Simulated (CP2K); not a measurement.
# CHClFNSi (SMILES FC1=N[SiH]1Cl) at AM1

Aim: the vertical singlet–triplet gap of CHClFNSi at AM1, from 2 runs. 

Program for the calculation: CP2K 2026.2.

5 further runs of the same task are left out: 1 that didn't finish, 4 set aside as unsound or not needed.

**1. The structure to begin with**

CHClFNSi: 6 atoms, total charge 0, spin state singlet. SMILES: `FC1=N[SiH]1Cl`. Geometry: relaxed at PBE0-D4/def2-TZVP.

Bond lengths: F1–C2 1.310 Å, C2–N3 1.270 Å, C2–Si4 1.756 Å, N3–Si4 1.774 Å, Si4–Cl5 2.023 Å, Si4–H6 1.469 Å. Angles: F1–C2–N3 128.1°, F1–C2–Si4 162.2°, N3–C2–Si4 69.7°, C2–N3–Si4 68.1°, C2–Si4–N3 42.2°, C2–Si4–Cl5 123.2°, N3–Si4–Cl5 119.8°, C2–Si4–H6 125.2°, N3–Si4–H6 120.9°, Cl5–Si4–H6 109.4°.

**2. A single-point energy at AM1**

Contents of gas.inp:

```
&GLOBAL
  PROJECT gas
  RUN_TYPE ENERGY
  PRINT_LEVEL MEDIUM
&END GLOBAL

&FORCE_EVAL
  METHOD QUICKSTEP
  &DFT
    # Quickstep
    &QS
      METHOD AM1
      EPS_DEFAULT 1.0E-10
      &SE
        &COULOMB
          CUTOFF [angstrom] 50
          RC_RANGE [angstrom] 0
        &END COULOMB
        &EXCHANGE
          CUTOFF [angstrom] 50
          RC_RANGE [angstrom] 0
        &END EXCHANGE
      &END SE
    &END QS
    # no periodic images
    &POISSON
      PERIODIC NONE
      POISSON_SOLVER ANALYTIC
    &END POISSON
    &SCF
      SCF_GUESS ATOMIC
      EPS_SCF 1.0E-07
      MAX_SCF 100
      ADDED_MOS 8
      &DIAGONALIZATION
        ALGORITHM STANDARD
      &END DIAGONALIZATION
      &MIXING
        METHOD DIRECT_P_MIXING
        ALPHA 0.4
      &END MIXING
    &END SCF
    # extra output
    &PRINT
      &MOMENTS
        PERIODIC F
        REFERENCE COM
        MAX_MOMENT 1
      &END MOMENTS
      &MO ON
        ENERGIES T
        OCCUPATION_NUMBERS T
        NDIGITS 6
        &EACH
          QS_SCF 0
        &END EACH
        ADD_LAST NUMERIC
      &END MO
      &HIRSHFELD OFF
      &END HIRSHFELD
    &END PRINT
  &END DFT
  &SUBSYS
    &CELL
      ABC 10.1 12.4 10.6
      PERIODIC NONE
    &END CELL
    &COORD
      F      0.158300    -2.281300    -0.638700
      C      0.216600    -1.043700    -0.212100
      N      1.240300    -0.391700     0.161000
      Si    -0.233900     0.593200     0.234800
      Cl    -0.525700     2.070200    -1.116500
      H     -0.813600     0.989400     1.525400
    &END COORD
    &TOPOLOGY
      &CENTER_COORDINATES
      &END CENTER_COORDINATES
    &END TOPOLOGY
  &END SUBSYS
&END FORCE_EVAL
```

Command:

```
$ OMP_NUM_THREADS=1 cp2k.psmp gas.inp > gas.out
```

The program printed:

```text
CP2K| version string:                                       CP2K version 2026.2
[...]
 GLOBAL| Method name                                                        CP2K
[...]
 GLOBAL| Run type                                                         ENERGY
[...]
 *** WARNING in qs_environment.F:2210 :: More added MOs requested than     ***
 *** available. The full set of unoccupied MOs will be used. Use           ***
 *** 'ADDED_MOS -1' to always use all available MOs and to get rid of this ***
[...]
                             - Atoms:                                          6
[...]
                             - Spherical basis functions:                     21
[...]
 Number of electrons:                                                         28
[...]
     1 P_Mix/Diag. 0.40E+00    0.0     0.65360019       -42.5119765291 -4.25E+01
[...]
    24 DIIS/Diag.  0.53E-07    0.0     0.00000008       -47.4230489079 -1.42E-14
  *** SCF run converged in    24 steps ***
  Core-core repulsion energy [eV]:                           1728.94221738481656
  Core Hamiltonian energy [eV]:                             -2118.28486103932619
  Two-electron integral energy [eV]:                        -1802.20828765452802
  Electronic energy [eV]:                                   -3019.38900486659031
  Total energy [eV]:                                        -1290.44678748177375
  Atomic reference energy [eV]:                              1289.45721898981355
  Heat of formation [kcal/mol]:                               -22.81999334981365
[...]
 SE_DIPOLE| Moment [Debye]          2.38327906      -0.45077870      -1.01604858
 SE_DIPOLE| Derivative [a.u.]       0.00000000       0.00000000       0.00000000
 ENERGY| Total FORCE_EVAL ( QS ) energy [hartree]            -47.423048907924404
[...]
```

Wall time 0.28 s (1 thread of Arm Neoverse V1, shared host).

**3. The triplet at the same level**

Contents of run.inp:

```
&GLOBAL
  PROJECT run
  RUN_TYPE ENERGY
  PRINT_LEVEL MEDIUM
&END GLOBAL

&FORCE_EVAL
  METHOD Quickstep
  &DFT
    CHARGE 0
    MULTIPLICITY 3
    SPIN_POLARIZED T
    &QS
      METHOD AM1
      EPS_DEFAULT 1.0E-10
      &SE
        &COULOMB
          CUTOFF [angstrom] 50
          RC_RANGE [angstrom] 0
        &END COULOMB
        &EXCHANGE
          CUTOFF [angstrom] 50
          RC_RANGE [angstrom] 0
        &END EXCHANGE
      &END SE
    &END QS
    &POISSON
      PERIODIC NONE
      POISSON_SOLVER ANALYTIC
    &END POISSON
    &SCF
      SCF_GUESS ATOMIC
      EPS_SCF 1.0E-07
      MAX_SCF 100
      ADDED_MOS 8
      &DIAGONALIZATION
        ALGORITHM STANDARD
      &END DIAGONALIZATION
      &MIXING
        METHOD DIRECT_P_MIXING
        ALPHA 0.4
      &END MIXING
    &END SCF
    &PRINT
      &MOMENTS
        PERIODIC F
        REFERENCE COM
        MAX_MOMENT 1
      &END MOMENTS
      &MO ON
        ENERGIES T
        OCCUPATION_NUMBERS T
        NDIGITS 6
        &EACH
          QS_SCF 0
        &END EACH
        ADD_LAST NUMERIC
      &END MO
      &HIRSHFELD OFF
      &END HIRSHFELD
    &END PRINT
  &END DFT
  &SUBSYS
    &CELL
      ABC [angstrom] 10.1 12.4 10.6
      PERIODIC NONE
    &END CELL
    &COORD
      F      0.158300    -2.281300    -0.638700
      C      0.216600    -1.043700    -0.212100
      N      1.240300    -0.391700     0.161000
      Si    -0.233900     0.593200     0.234800
      Cl    -0.525700     2.070200    -1.116500
      H     -0.813600     0.989400     1.525400
    &END COORD
    &TOPOLOGY
      &CENTER_COORDINATES
      &END CENTER_COORDINATES
    &END TOPOLOGY
  &END SUBSYS
&END FORCE_EVAL
```

Command:

```
$ OMP_NUM_THREADS=1 cp2k.psmp -i run.inp > run.out 2>&1
```

The program printed:

```text
CP2K| version string:                                       CP2K version 2026.2
[...]
 GLOBAL| Method name                                                        CP2K
[...]
 GLOBAL| Run type                                                         ENERGY
[...]
 *** WARNING in qs_environment.F:2210 :: More added MOs requested than     ***
 *** available. The full set of unoccupied MOs will be used. Use           ***
 *** 'ADDED_MOS -1' to always use all available MOs and to get rid of this ***
[...]
                             - Atoms:                                          6
[...]
                             - Spherical basis functions:                     21
[...]
 Number of electrons:                                                         15
[...]
     1 P_Mix/Diag. 0.40E+00    0.0     0.36473008       -42.5119765291 -4.25E+01
[...]
    70 DIIS/Diag.  0.68E-07    0.0     0.00000010       -47.3622104351 -1.49E-13
  *** SCF run converged in    70 steps ***
  Core-core repulsion energy [eV]:                           1728.94221738481656
  Core Hamiltonian energy [eV]:                             -2110.82198375090093
  Two-electron integral energy [eV]:                        -1813.82304415615431
  Electronic energy [eV]:                                   -3017.73350582897774
  Total energy [eV]:                                        -1288.79128844416118
  Atomic reference energy [eV]:                              1289.45721898981355
  Heat of formation [kcal/mol]:                                15.35672441744632
[...]
 SE_DIPOLE| Moment [Debye]         -0.20197382       0.64545677      -1.00587827
 SE_DIPOLE| Derivative [a.u.]       0.00000000       0.00000000       0.00000000
 ENERGY| Total FORCE_EVAL ( QS ) energy [hartree]            -47.362210435087469
[...]
```

Wall time 0.43 s (1 thread of Arm Neoverse V1, shared host).

**4. What came out**

Level: AM1.

| quantity | value |
| --- | --- |
| singlet: total energy | -47.42305 Eh |
| singlet: dipole moment | 2.63 D |
| singlet: HOMO energy | -10.12 eV |
| singlet: LUMO energy | -1.13 eV |
| singlet: HOMO–LUMO gap | 9.00 eV |
| singlet: heat of formation | -22.8 kcal/mol |
| triplet: total energy | -47.36221 Eh |
| triplet: dipole moment | 1.21 D |
| triplet: HOMO energy (highest over α and β) | -8.22 eV |
| triplet: LUMO energy (lowest over α and β) | -2.68 eV |
| triplet: heat of formation | 15.4 kcal/mol |
| vertical energy of the triplet above the singlet | 1.655 eV |

**Reading.** At this shape the triplet lies 1.66 eV (38 kcal/mol) above the singlet.
